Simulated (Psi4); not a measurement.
# B3LYP/cc-pVDZ run of GeHCl3 (SMILES [Cl][GeH]([Cl])[Cl])

What is the vertical ionisation energy of GeHCl3 at B3LYP/cc-pVDZ? 

The calculation is run with Psi4 1.11.

4 further runs of the same task are left out: 4 set aside as unsound or not needed. Runs told in other sessions of the task aren't counted.

## (1) The system as given

GeHCl3 has 5 atoms, charge 0, and is taken as a singlet. As SMILES, `[Cl][GeH]([Cl])[Cl]`. The coordinates come from a PBE0-D4/def2-TZVP relaxation.

Bond lengths: Cl1–Ge2 2.126 Å, Ge2–Cl3 2.126 Å, Ge2–Cl4 2.126 Å, Ge2–H5 1.525 Å. Angles: Cl1–Ge2–Cl3 108.5°, Cl1–Ge2–Cl4 108.5°, Cl3–Ge2–Cl4 108.5°, Cl1–Ge2–H5 110.4°, Cl3–Ge2–H5 110.5°, Cl4–Ge2–H5 110.5°.

## (2) The energy at B3LYP/cc-pVDZ

calc.dat

```
memory 1600 mb

molecule {
  0 1
  Cl    -1.177700    -0.012800     1.700700
  Ge     0.102400     0.090600     0.006200
  Cl     1.117900    -1.767600    -0.185300
  Cl    -1.095100     0.385600    -1.725800
  H      1.102600     1.230700     0.163000
  symmetry c1
}

set {
  basis                cc-pVDZ
  puream               true
  scf_type             pk
  dft_radial_points    75
  dft_spherical_points 302
}

energy("b3lyp")
print_variables()
```

Started as:

```console
$ psi4 calc.dat calc.out -n 1
```

calc.out, shortened:

```text
[...]
  Running in c1 symmetry.
[...]
  Nuclear repulsion =  559.185580250140447
[...]
  Multiplicity = 1
[...]
  Nalpha       = 42
  Nbeta        = 42
[...]
    Number of basis functions: 86
[...]
   @RKS iter   1: -3457.80192910411552   -2.78989e+00   1.28880e-02 ADIIS/DIIS
[...]
   @RKS iter   8: -3458.39373436849473   -6.77437e-09   3.30259e-07 DIIS
[...]
    Orbital Energies [Eh]
    ---------------------
    Doubly Occupied:
       1A   -398.875942     2A   -101.556187     3A   -101.556186
       4A   -101.556180     5A    -49.915991     6A    -44.438165
       7A    -44.438165     8A    -44.437091     9A     -9.476055
      10A     -9.475999    11A     -9.475995    12A     -7.236770
      13A     -7.236742    14A     -7.236737    15A     -7.229506
      16A     -7.229501    17A     -7.229490    18A     -7.229416
      19A     -7.229410    20A     -7.229405    21A     -6.335256
      22A     -4.507196    23A     -4.507190    24A     -4.503126
      25A     -1.326867    26A     -1.326837    27A     -1.322609
      28A     -1.321616    29A     -1.321607    30A     -0.869064
      31A     -0.831997    32A     -0.831994    33A     -0.574924
      34A     -0.430903    35A     -0.425132    36A     -0.425129
[...]
  @RKS Final Energy: -3458.39373436849473
   => Energetics <=
    Nuclear Repulsion Energy =            559.1855802501404469
    One-Electron Energy =               -5915.2994810314394272
    Two-Electron Energy =                2029.9675756046578954
    DFT Exchange-Correlation Energy =    -132.2474091918535919
    Empirical Dispersion Energy =           0.0000000000000000
    VV10 Nonlocal Energy =                  0.0000000000000000
    Total Energy =                      -3458.3937343684942789
[...]
 Multipole Moments:
 ------------------------------------------------------------------------------------
     Multipole            Electronic (a.u.)      Nuclear  (a.u.)        Total (a.u.)
 ------------------------------------------------------------------------------------
 L = 1.  Multiply by 2.5417464519 to convert [e a0] to [Debye]
 Dipole X            :          1.2337201           -0.8405712            0.3931489
 Dipole Y            :          1.4063263           -0.9581349            0.4481914
 Dipole Z            :          0.1930651           -0.1315090            0.0615561
 Magnitude           :                                                    0.5993587
[...]
```

Wall time 55 s (1 thread of Intel Xeon at 2.60GHz (Ice Lake), shared host); peak memory 0.77 GiB.

## (3) The doublet cation

cl3geh.inp

```
memory 1600 mb

molecule {
  1 2
  Cl    -1.177700    -0.012800     1.700700
  Ge     0.102400     0.090600     0.006200
  Cl     1.117900    -1.767600    -0.185300
  Cl    -1.095100     0.385600    -1.725800
  H      1.102600     1.230700     0.163000
  symmetry c1
}

set {
  reference uks
  puream true
  scf_type pk
  dft_radial_points 75
  dft_spherical_points 302
  maxiter 100
}

energy("b3lyp/cc-pVDZ")
```

Started as:

```console
$ psi4 -i cl3geh.inp -o cl3geh.out -n 1
```

cl3geh.out, shortened:

```text
[...]
  Running in c1 symmetry.
[...]
  Nuclear repulsion =  559.185580250140447
[...]
  Multiplicity = 2
[...]
  Nalpha       = 42
  Nbeta        = 41
[...]
    Number of basis functions: 86
[...]
   @UKS iter   1: -3457.41031696843811   -2.39828e+00   1.28316e-02 ADIIS/DIIS
[...]
   @UKS iter  10: -3457.98005968934240   -2.71668e-07   7.84333e-07 DIIS
[...]
   @S^2 Observed:                7.541555864E-01
[...]
  @UKS Final Energy: -3457.98005968934240
   => Energetics <=
    Nuclear Repulsion Energy =            559.1855802501404469
    One-Electron Energy =               -5896.1711718404249041
    Two-Electron Energy =                2010.9587420668854065
    DFT Exchange-Correlation Energy =    -131.9532101659434034
    Empirical Dispersion Energy =           0.0000000000000000
    VV10 Nonlocal Energy =                  0.0000000000000000
    Total Energy =                      -3457.9800596893423972
  UHF NO Occupations:
  HONO-2 :   40  A 1.9991677
  HONO-1 :   41  A 1.9991674
[...]
 Multipole Moments:
 ------------------------------------------------------------------------------------
     Multipole            Electronic (a.u.)      Nuclear  (a.u.)        Total (a.u.)
 ------------------------------------------------------------------------------------
 L = 1.  Multiply by 2.5417464519 to convert [e a0] to [Debye]
 Dipole X            :          1.0492161           -0.8405712            0.2086449
 Dipole Y            :          1.1974141           -0.9581349            0.2392792
 Dipole Z            :          0.1633755           -0.1315090            0.0318665
 Magnitude           :                                                    0.3190654
[...]
```

Wall time 59 s (1 thread of Intel Xeon at 2.60GHz (Ice Lake), shared host); peak memory 0.77 GiB.

## (4) Summary of results

Level: B3LYP/cc-pVDZ.

```
                                          quantity           value
                      singlet GeHCl3: total energy  -3458.39373 Eh
                     singlet GeHCl3: dipole moment          1.52 D
                       singlet GeHCl3: HOMO energy        -8.96 eV
                       singlet GeHCl3: LUMO energy        -1.63 eV
                     singlet GeHCl3: HOMO–LUMO gap         7.33 eV
                      doublet cation: total energy  -3457.98006 Eh
doublet cation: HOMO energy (highest over α and β)       -14.95 eV
 doublet cation: LUMO energy (lowest over α and β)       -13.55 eV
                              doublet cation: ⟨S²⟩           0.754
vertical ionisation energy (to the doublet cation)       11.257 eV
```

What this shows: The vertical ionisation energy comes to 11.26 eV (260 kcal/mol). −ε(HOMO) before ionisation, 8.96 eV, is 2.30 eV below this ionisation energy.
